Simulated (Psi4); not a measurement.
# C3H10Si (trimethylsilane) at MP2/cc-pVDZ

What is the energy change on altering one bond length of C3H10Si (trimethylsilane) at MP2/cc-pVDZ? 

The calculation is run with Psi4 1.11.

1 further run of the same task is left out (set aside as unsound or not needed).

### 1 The system as given

The species is C3H10Si (14 atoms), meant as a singlet with charge 0. SMILES: `C[SiH](C)C`. The shape is that of a PBE0-D4/def2-TZVP optimisation.

Bond lengths: C1–Si2 1.874 Å, Si2–C3 1.874 Å, Si2–C4 1.874 Å, C1–H5 1.093 Å, C1–H6 1.093 Å, C1–H7 1.094 Å, Si2–H8 1.494 Å, C3–H9 1.094 Å, C3–H10 1.093 Å, C3–H11 1.093 Å, C4–H12 1.093 Å, C4–H13 1.094 Å, C4–H14 1.093 Å. Some angles: C1–Si2–C3 110.3°, C1–Si2–C4 110.3°, C3–Si2–C4 110.3°, C1–Si2–H8 108.6°, C3–Si2–H8 108.6°, C4–Si2–H8 108.6°, Si2–C1–H5 111.2°, Si2–C1–H6 111.1°, Si2–C1–H7 110.9°, Si2–C3–H9 110.9°.

### 2 The energy at MP2/cc-pVDZ

job.py

```python
import psi4

psi4.set_memory(1600000000)
psi4.set_num_threads(1)
psi4.core.set_output_file('run.log', False)

m = psi4.geometry("""
0 1
C
Si 1 1.873599
C 2 1.873551 1 110.33611
C 2 1.873518 3 110.34071 1 122.18788
H 1 1.092867 2 111.15067 4 58.89097
H 1 1.092912 5 107.82447 2 -122.0578
H 1 1.093627 5 107.83938 6 -116.20878
H 2 1.494378 4 108.59178 1 118.90162
H 3 1.093587 2 110.88281 8 179.99727
H 3 1.092916 9 107.84062 2 121.89132
H 3 1.092849 10 107.82801 9 -116.21731
H 4 1.092841 2 111.15351 8 60.07465
H 4 1.093655 12 107.84533 2 -121.73572
H 4 1.092895 12 107.8272 13 -116.20474
symmetry c1
no_reorient
no_com
""")

options = {'basis': 'cc-pVDZ', 'reference': 'rhf', 'puream': True, 'e_convergence': 1e-09, 'd_convergence': 1e-08, 'scf_type': 'pk', 'num_frozen_docc': 8, 'mp2_type': 'conv'}
psi4.set_options(options)

e_tot, wfn = psi4.energy('mp2', molecule=m, return_wfn=True)
print(f'total energy {e_tot:.8f} hartree = {e_tot * 27.211386:.5f} eV')
for k, v in sorted(psi4.core.scalar_variables().items()):
    print(f'{k:45s} {v:18.10f}')
```

The run is started by

```
$ python job.py
```

run.log:

```text
[...]
  Running in c1 symmetry.
[...]
  Nuclear repulsion =  175.332639497885339
[...]
  Multiplicity = 1
[...]
  Nalpha       = 21
  Nbeta        = 21
[...]
    Number of basis functions: 110
[...]
   @RHF iter   1:  -408.22126399118525   -6.67264e-01   4.59080e-03 ADIIS/DIIS
[...]
   @RHF iter   9:  -408.38782338343202   -1.51203e-11   7.41323e-09 DIIS
[...]
    Orbital Energies [Eh]
    ---------------------
    Doubly Occupied:
       1A    -68.756462     2A    -11.204242     3A    -11.204238
       4A    -11.204228     5A     -6.106536     6A     -4.212517
       7A     -4.212420     8A     -4.212420     9A     -0.966512
      10A     -0.922819    11A     -0.922806    12A     -0.646442
      13A     -0.572134    14A     -0.559468    15A     -0.559450
      16A     -0.539077    17A     -0.539059    18A     -0.527955
      19A     -0.436236    20A     -0.428648    21A     -0.428625
[...]
  @RHF Final Energy:  -408.38782338343202
   => Energetics <=
    Nuclear Repulsion Energy =            175.3326394978853386
    One-Electron Energy =                -909.1163449943558135
    Two-Electron Energy =                 325.3958821130384536
    Total Energy =                       -408.3878233834320213
[...]
 Multipole Moments:
 ------------------------------------------------------------------------------------
     Multipole            Electronic (a.u.)      Nuclear  (a.u.)        Total (a.u.)
 ------------------------------------------------------------------------------------
 L = 1.  Multiply by 2.5417464519 to convert [e a0] to [Debye]
 Dipole X            :          0.9226666           -1.1083672           -0.1857006
 Dipole Y            :          0.5094579           -0.6119285           -0.1024706
 Dipole Z            :          0.3547429           -0.4258737           -0.0711308
 Magnitude           :                                                    0.2237063
[...]
	SCS-MP2 Total Energy (a.u.)        :  -408.94281079577695
	SOS-MP2 Total Energy (a.u.)        :  -408.90410744369808
	SCSN-MP2 Total Energy (a.u.)       :  -408.59217708240834
[...]
	SOS-PI-MP2 Total Energy (a.u.)     :  -408.99015478707571
[...]
	MP2 Total Energy (a.u.)            :  -408.93417015655695
[...]
```

Standard output:

```text
total energy -408.93417016 hartree = -11127.66555 eV
CURRENT CORRELATION ENERGY                         -0.5463467731
CURRENT ENERGY                                   -408.9341701566
CURRENT REFERENCE ENERGY                         -408.3878233834
DD SOLVATION ENERGY                                 0.0000000000
HF KINETIC ENERGY                                 408.2982308259
HF POTENTIAL ENERGY                              -816.6860542093
HF TOTAL ENERGY                                  -408.3878233834
HF VIRIAL RATIO                                     2.0002194292
MP2 CORRELATION ENERGY                             -0.5463467731
MP2 DOUBLES ENERGY                                 -0.5463467731
MP2 OPPOSITE-SPIN CORRELATION ENERGY               -0.4302367169
MP2 SAME-SPIN CORRELATION ENERGY                   -0.1161100562
MP2 SINGLES ENERGY                                  0.0000000000
MP2 TOTAL ENERGY                                 -408.9341701566
NUCLEAR REPULSION ENERGY                          175.3326394979
ONE-ELECTRON ENERGY                              -909.1163449944
PCM POLARIZATION ENERGY                             0.0000000000
PE ENERGY                                           0.0000000000
SCF ITERATION ENERGY                             -408.3878233834
SCF ITERATIONS                                      9.0000000000
SCF TOTAL ENERGY                                 -408.3878233834
SCS(N)-MP2 CORRELATION ENERGY                      -0.2043536990
SCS(N)-MP2 TOTAL ENERGY                          -408.5921770824
SCS-MP2 CORRELATION ENERGY                         -0.5549874123
SCS-MP2 TOTAL ENERGY                             -408.9428107958
SCS-MP2-VDW CORRELATION ENERGY                     -0.6087580257
SCS-MP2-VDW TOTAL ENERGY                         -408.9965814092
SOS-MP2 CORRELATION ENERGY                         -0.5162840603
SOS-MP2 TOTAL ENERGY                             -408.9041074437
SOS-PI-MP2 CORRELATION ENERGY                      -0.6023314036
SOS-PI-MP2 TOTAL ENERGY                          -408.9901547871
TWO-ELECTRON ENERGY                               325.3958821130
```

Wall time 13 s (1 thread of Intel Xeon 6975P-C (Granite Rapids), shared host); peak memory 0.79 GiB.

### 3 The distorted shape at the same level

c3h10si.xyz

```xyz
14
C3H10Si
C     -1.049487     1.247157    -1.246466
Si    -0.338800    -0.014600     0.348900
C      1.239400     0.684100     1.077800
C     -0.051300    -1.756700    -0.277600
H     -1.980787     0.861757    -1.668966
H     -1.238587     2.263257    -0.891166
H     -0.314287     1.305857    -2.053966
H     -1.379500    -0.059300     1.420400
H      2.029000     0.733500     0.322800
H      1.601800     0.063500     1.901200
H      1.081800     1.694100     1.464300
H     -0.968800    -2.184000    -0.689800
H      0.706900    -1.767300    -1.065700
H      0.291900    -2.413100     0.526000
```

c3h10si_ase.py

```python
import numpy as np
from ase.calculators.psi4 import Psi4
from ase.io import read

a = read('c3h10si.xyz')
calc = Psi4(atoms=a, method='mp2', basis='cc-pVDZ', memory='1600MB', num_threads=1, charge=0, multiplicity=1, label='psi4-calc')
calc.psi4.set_options({'puream': True, 'e_convergence': 1e-09, 'd_convergence': 1e-08, 'scf_type': 'pk', 'num_frozen_docc': 8, 'mp2_type': 'conv'})
a.calc = calc

print(f'energy: {a.get_potential_energy():.6f} eV')
```

The run is started by

```
$ python c3h10si_ase.py
```

psi4-calc.dat:

```text
[...]
  Running in c1 symmetry.
[...]
  Nuclear repulsion =  169.593818874540688
[...]
  Multiplicity = 1
[...]
  Nalpha       = 21
  Nbeta        = 21
[...]
    Number of basis functions: 110
[...]
   @RHF iter   1:  -408.21343489198068   -9.31349e-01   4.45244e-03 ADIIS/DIIS
[...]
   @RHF iter  10:  -408.37145562936826   -3.04681e-11   9.35207e-09 DIIS
[...]
    Orbital Energies [Eh]
    ---------------------
    Doubly Occupied:
       1A    -68.776971     2A    -11.215984     3A    -11.210054
       4A    -11.210046     5A     -6.122349     6A     -4.228592
       7A     -4.228508     8A     -4.227840     9A     -0.960479
      10A     -0.927084    11A     -0.906844    12A     -0.646657
      13A     -0.568506    14A     -0.562951    15A     -0.549485
      16A     -0.543172    17A     -0.532078    18A     -0.528117
      19A     -0.443113    20A     -0.435805    21A     -0.393702
[...]
  @RHF Final Energy:  -408.37145562936826
   => Energetics <=
    Nuclear Repulsion Energy =            169.5938188745406876
    One-Electron Energy =                -897.4938718401630240
    Two-Electron Energy =                 319.5285973362540517
    Total Energy =                       -408.3714556293682563
[...]
 Multipole Moments:
 ------------------------------------------------------------------------------------
     Multipole            Electronic (a.u.)      Nuclear  (a.u.)        Total (a.u.)
 ------------------------------------------------------------------------------------
 L = 1.  Multiply by 2.5417464519 to convert [e a0] to [Debye]
 Dipole X            :         -0.5973860            0.8461646            0.2487785
 Dipole Y            :         -0.3218272            0.1891214           -0.1327057
 Dipole Z            :          1.1483784           -1.1464110            0.0019674
 Magnitude           :                                                    0.2819671
[...]
	SCS-MP2 Total Energy (a.u.)        :  -408.92775514247353
	SOS-MP2 Total Energy (a.u.)        :  -408.88934355130721
	SCSN-MP2 Total Energy (a.u.)       :  -408.57426883072651
[...]
	SOS-PI-MP2 Total Energy (a.u.)     :  -408.97565820496374
[...]
	MP2 Total Energy (a.u.)            :  -408.91826367114976
[...]
```

The script printed:

```text
energy: -11127.232725 eV
```

Wall time 12 s (1 thread of Intel Xeon 6975P-C (Granite Rapids), shared host); peak memory 0.8 GiB.

### 4 Results

At MP2/cc-pVDZ, 8 core orbitals frozen:

| quantity | value |
| --- | --- |
| first shape: total energy | -408.93417 Eh |
| first shape: HOMO energy (Hartree–Fock orbitals) | -11.66 eV |
| first shape: LUMO energy (Hartree–Fock orbitals) | 4.62 eV |
| first shape: HOMO–LUMO gap (Hartree–Fock orbitals) | 16.28 eV |
| first shape: correlation energy (8 core orbitals frozen) | -546.3 mEh |
| distorted shape: total energy | -408.91826 Eh |
| distorted shape: HOMO energy (Hartree–Fock orbitals) | -10.71 eV |
| distorted shape: LUMO energy (Hartree–Fock orbitals) | 4.60 eV |
| distorted shape: HOMO–LUMO gap (Hartree–Fock orbitals) | 15.31 eV |
| distorted shape: correlation energy (8 core orbitals frozen) | -546.8 mEh |
| energy change with the C1–Si2 bond stretched from 1.874 to 2.155 Å | 0.433 eV |

What this shows: With the C1–Si2 bond stretched from 1.874 to 2.155 Å the energy rises by 0.43 eV (10.0 kcal/mol). The first shape isn't relaxed at this level, so the change isn't measured from a minimum.
